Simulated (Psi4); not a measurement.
# InNH3Cl (SMILES [NH2][InH][Cl]): B3LYP/def2-SVPD (core potential)

Aim: the vertical singlet–triplet gap of InNH3Cl at B3LYP/def2-SVPD (core potential), from 2 runs. 

The calculation is run with Psi4 1.11.

1 further run of the same task is left out (set aside as unsound or not needed).

**1. The molecule**

InNH3Cl: 6 atoms, total charge 0, spin state singlet. SMILES: `[NH2][InH][Cl]`. The coordinates come from a PBE0-D4/def2-TZVP relaxation.

Bond lengths: N1–In2 1.995 Å, In2–Cl3 2.339 Å, N1–H4 1.007 Å, N1–H5 1.008 Å, In2–H6 1.693 Å. Angles: N1–In2–Cl3 109.2°, N1–In2–H6 131.5°, Cl3–In2–H6 119.1°, In2–N1–H4 121.6°, In2–N1–H5 118.5°, H4–N1–H5 111.0°.

**2. The energy at B3LYP/def2-SVPD (core potential)**

Contents of input.in:

```
memory 2200 mb

molecule system {
  0 1
  N     -1.020800     0.188100    -0.504100
  In     0.792100     0.148600     0.327900
  Cl     0.990800    -1.771000     1.649200
  H     -1.219400     0.761400    -1.308200
  H     -1.558200    -0.664500    -0.526800
  H      2.057500     1.273400     0.315800
  symmetry c1
  no_reorient
  no_com
}

set globals {
  basis def2-SVPD
  puream true
  e_convergence 1e-09
  d_convergence 1e-08
  scf_type pk
  dft_radial_points 99
  dft_spherical_points 590
}

energy_value, wavefunction = energy('b3lyp', return_wfn=True)
oeprop(wavefunction, 'QUADRUPOLE', 'MULLIKEN_CHARGES', 'MAYER_INDICES', title='B3LYP')
print_variables()
```

Run with:

```sh
$ psi4 input.in input.out -n 1
```

input.out:

```text
[...]
    !!!  WARNING: ECP capability is in beta. Please check occupations closely.  !!!
[...]
  Running in c1 symmetry.
[...]
  Nuclear repulsion =  168.696243349093237
[...]
  Multiplicity = 1
[...]
  Nalpha       = 24
  Nbeta        = 24
[...]
    Number of basis functions: 103
[...]
   @RKS iter   1:  -706.39642001800200   -6.88393e-01   9.39397e-03 DIIS/ADIIS
[...]
   @RKS iter  12:  -706.84262878827508   -3.06954e-12   6.54361e-09 DIIS
[...]
    Orbital Energies [Eh]
    ---------------------
    Doubly Occupied:
       1A   -101.484088     2A    -14.325102     3A     -9.435857
       4A     -7.201765     5A     -7.197026     6A     -7.196296
       7A     -4.700523     8A     -3.108068     9A     -3.102125
      10A     -3.098427    11A     -0.849618    12A     -0.820697
      13A     -0.794244    14A     -0.792516    15A     -0.789403
      16A     -0.774705    17A     -0.753725    18A     -0.488011
      19A     -0.455133    20A     -0.362695    21A     -0.336465
      22A     -0.313318    23A     -0.301832    24A     -0.270927
[...]
  @RKS Final Energy:  -706.84262878827508
   => Energetics <=
    Nuclear Repulsion Energy =            168.6962433490932369
    One-Electron Energy =               -1382.7263336962337235
    Two-Electron Energy =                 550.0831087222337601
    DFT Exchange-Correlation Energy =     -42.8956471633684160
    Empirical Dispersion Energy =           0.0000000000000000
    VV10 Nonlocal Energy =                  0.0000000000000000
    Total Energy =                       -706.8426287882750785
[...]
 Multipole Moments:
 ------------------------------------------------------------------------------------
     Multipole            Electronic (a.u.)      Nuclear  (a.u.)        Total (a.u.)
 ------------------------------------------------------------------------------------
 L = 1.  Multiply by 2.5417464519 to convert [e a0] to [Debye]
 Dipole X            :        -48.5271376           48.3996655           -0.1274721
 Dipole Y            :         46.7430307          -45.9192110            0.8238197
 Dipole Z            :        -57.3748919           56.4544342           -0.9204578
 Magnitude           :                                                    1.2418416
 L = 2.  Multiply by 1.3450342976 to convert [e a0^2] to [Debye ang]
 Quadrupole XX       :       -194.6498648          161.7941193          -32.8557455
 Quadrupole XY       :         94.6598855          -92.7594176            1.9004679
[...]
  Mulliken Charges: (a.u.)
   Center  Symbol    Alpha    Beta     Spin     Total
       1     N     3.37030  3.37030  0.00000  0.25941
       2    IN    10.19001 10.19001  0.00000  0.61997
       3    CL     8.80536  8.80536  0.00000 -0.61073
       4     H     0.58740  0.58740  0.00000 -0.17480
       5     H     0.57238  0.57238  0.00000 -0.14476
       6     H     0.47455  0.47455  0.00000  0.05090
   Total alpha = 24.00000, Total beta = 24.00000, Total charge = -0.00000
  Mayer Bond Indices:
[...]
```

It took 21 s on 1 thread of Intel Xeon Platinum 8259CL at 2.50GHz (Skylake/Cascade Lake), shared host; peak memory 0.86 GiB.

**3. The triplet at the same level**

Contents of calc.py:

```python
import psi4

psi4.set_memory('2200 MB')
psi4.set_num_threads(1)
psi4.core.set_output_file('output.dat', False)

geom = psi4.geometry("""
0 3
N     -1.92903243     0.35545748    -0.95261094
In     1.49685206     0.28081330     0.61964120
Cl     1.87234064    -3.34670497     3.11653632
H     -2.30433204     1.43883747    -2.47213972
H     -2.94457125    -1.25572301    -0.99550772
H      3.88811150     2.40637725     0.59677551
units au
symmetry c1
""")

psi4.set_options({
    'basis': 'def2-SVPD',
    'reference': 'uks',
    'puream': True,
    'e_convergence': 1e-09,
    'd_convergence': 1e-08,
    'scf_type': 'pk',
    'dft_radial_points': 99,
    'dft_spherical_points': 590,
    'maxiter': 100,
})

e_tot, wfn = psi4.energy("b3lyp", return_wfn=True)
psi4.oeprop(wfn, "WIBERG_LOWDIN_INDICES", "QUADRUPOLE", "DIPOLE")
print('E =', round(e_tot, 9))
```

Run with:

```sh
$ python calc.py
```

output.dat:

```text
[...]
    !!!  WARNING: ECP capability is in beta. Please check occupations closely.  !!!
[...]
  Running in c1 symmetry.
[...]
  Nuclear repulsion =  168.696243483527411
[...]
  Multiplicity = 3
[...]
  Nalpha       = 25
  Nbeta        = 23
[...]
    Number of basis functions: 103
[...]
   @UKS iter   1:  -706.02399774059506   -2.81305e-01   1.02665e-02 ADIIS/DIIS
[...]
   @UKS iter  22:  -706.67073435180134   -1.22782e-11   6.88796e-09 DIIS
[...]
   @S^2 Observed:                2.006367789E+00
[...]
    Orbital Energies [Eh]
    ---------------------
    Alpha Occupied:
       1A   -101.486319     2A    -14.451518     3A     -9.438329
       4A     -7.203423     5A     -7.201194     6A     -7.198586
       7A     -4.688245     8A     -3.092223     9A     -3.091243
      10A     -3.087688    11A     -0.963150    12A     -0.816951
      13A     -0.784574    14A     -0.783385    15A     -0.780594
      16A     -0.776175    17A     -0.753967    18A     -0.590910
      19A     -0.510161    20A     -0.431014    21A     -0.389056
      22A     -0.336070    23A     -0.316086    24A     -0.306861
      25A     -0.113455
    Alpha Virtual:
[...]
  @UKS Final Energy:  -706.67073435180134
   => Energetics <=
    Nuclear Repulsion Energy =            168.6962434835274109
    One-Electron Energy =               -1381.8723772907824241
    Two-Electron Energy =                 549.3693283947266082
    DFT Exchange-Correlation Energy =     -42.8639289392730589
    Empirical Dispersion Energy =           0.0000000000000000
    VV10 Nonlocal Energy =                  0.0000000000000000
    Total Energy =                       -706.6707343518013431
[...]
 Multipole Moments:
 ------------------------------------------------------------------------------------
     Multipole            Electronic (a.u.)      Nuclear  (a.u.)        Total (a.u.)
 ------------------------------------------------------------------------------------
 L = 1.  Multiply by 2.5417464519 to convert [e a0] to [Debye]
 Dipole X            :         10.1168896          -11.7325688           -1.6156792
 Dipole Y            :         24.7463349          -23.7233162            1.0230187
 Dipole Z            :         -9.8622250            9.3032014           -0.5590235
 Magnitude           :                                                    1.9923589
 L = 2.  Multiply by 1.3450342976 to convert [e a0^2] to [Debye ang]
 Quadrupole XX       :       -146.0063873          115.8592347          -30.1471527
 Quadrupole XY       :         39.3486771          -40.6592114           -1.3105343
[...]
```

On the terminal:

```text
E = -706.670734352
```

Wall time 55 s (1 thread of Intel Xeon Platinum 8259CL at 2.50GHz (Skylake/Cascade Lake), shared host); peak memory 0.86 GiB.

**4. Results**

Level: B3LYP/def2-SVPD (core potential).

| quantity | value |
| --- | --- |
| singlet: total energy | -706.84263 Eh |
| singlet: dipole moment | 3.16 D |
| singlet: HOMO energy | -7.37 eV |
| singlet: LUMO energy | -1.59 eV |
| singlet: HOMO–LUMO gap | 5.78 eV |
| triplet: total energy | -706.67073 Eh |
| triplet: dipole moment | 5.06 D |
| triplet: HOMO energy (highest over α and β) | -3.09 eV |
| triplet: ⟨S²⟩ | 2.006 |
| vertical energy of the triplet above the singlet | 4.677 eV |

What this shows: At this shape the triplet lies 4.68 eV (108 kcal/mol) above the singlet. Mulliken charges (singlet) run from -0.61 on Cl3 to +0.62 on In2; in a basis this large or diffuse they mean little.
